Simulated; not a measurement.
Working through energies of removing a hydrogen of C3H7BS, SMILES BC(C)C=S

Program: the Python package of the program (0.2.0).

Notebook, run cell by cell (the value of a cell's last expression is shown):

In [1]:
```python
import dft as az
```

In [2]:
```python
BASIS_SET = "def2-SVP"
XC = "r2SCAN"
VDW = "d4"
```

In [3]:
```python
def single_point(molecule, charge=0, unpaired=0):
    calc = (
        molecule.calculation()
        .basis(gaussian=BASIS_SET)
        .functional(XC, dispersion=VDW)
        .scf(lower_state_search="off")
    )
    if charge:
        calc = calc.charge(charge)
    if unpaired:
        calc = calc.spin("collinear", total=unpaired)
    return calc.run(threads=1).report["free_energy_ev"]

GEOMETRY = """
B    -1.40150   -0.21780    0.56560
C    -0.14740   -0.13570   -0.36900
C     0.99710   -0.80960    0.32790
C     0.28440    1.30710   -0.70090
S    -0.02930    1.83840   -2.02180
H    -1.98750    0.84070    0.89000
H    -1.86880   -1.20960    0.90100
H    -0.32900   -0.69390   -1.29980
H     1.27800   -0.27480    1.33660
H     1.93030   -0.79260   -0.28880
H     0.77710   -1.87300    0.58360
H     0.57380    1.96570    0.10950
"""
```

In [4]:
```python
def without(molecule, index):
    rest = az.Crystal.molecule()
    for i, site in enumerate(molecule.cartesian_sites):
        if i != index:
            rest = rest.atom(site.symbol, site.position_ang)
    return rest
```

In [5]:
```python
system = az.Crystal.molecule()
for line in GEOMETRY.strip().splitlines():
    symbol, *xyz = line.split()
    system = system.atom(symbol, [float(v) for v in xyz])
```

In [6]:
```python
whole = single_point(system, 0)
hydrogen = single_point(az.Crystal.molecule().atom("H", (0, 0, 0)), 0, 1)
print(f"E(molecule) = {whole:.5f} eV, E(H) = {hydrogen:.5f} eV")
for index in [6, 7, 10]:
    radical = single_point(without(system, index), 0, 1)
    print(f"H{index}: homolysis {96.485332 * (radical + hydrogen - whole):.1f} kJ/mol")
    anion = single_point(without(system, index), -1)
    print(f"H{index}: loss of a proton {96.485332 * (anion - whole):.1f} kJ/mol")
```
```text
E(molecule) = -14724.70340 eV, E(H) = -13.58417 eV
H6: homolysis 432.0 kJ/mol
H6: loss of a proton 1697.2 kJ/mol
H7: homolysis 422.2 kJ/mol
H7: loss of a proton 1591.3 kJ/mol
H10: homolysis 454.3 kJ/mol
H10: loss of a proton 1701.6 kJ/mol
```

Notes:
- The settings weren't tested for convergence.
- The geometry is a force-field or estimated start, not a minimum of this method, and the basis set is short of its limit. All parts are taken at fixed geometry, without zero-point energy.
- Anions want diffuse functions, which this basis lacks.
- Run time: 37 s on 1 thread of Arm Neoverse V1, with other jobs on the host, peak memory 0.2 GiB.

(Lines on the test bed's own set-up are left out of the output.)
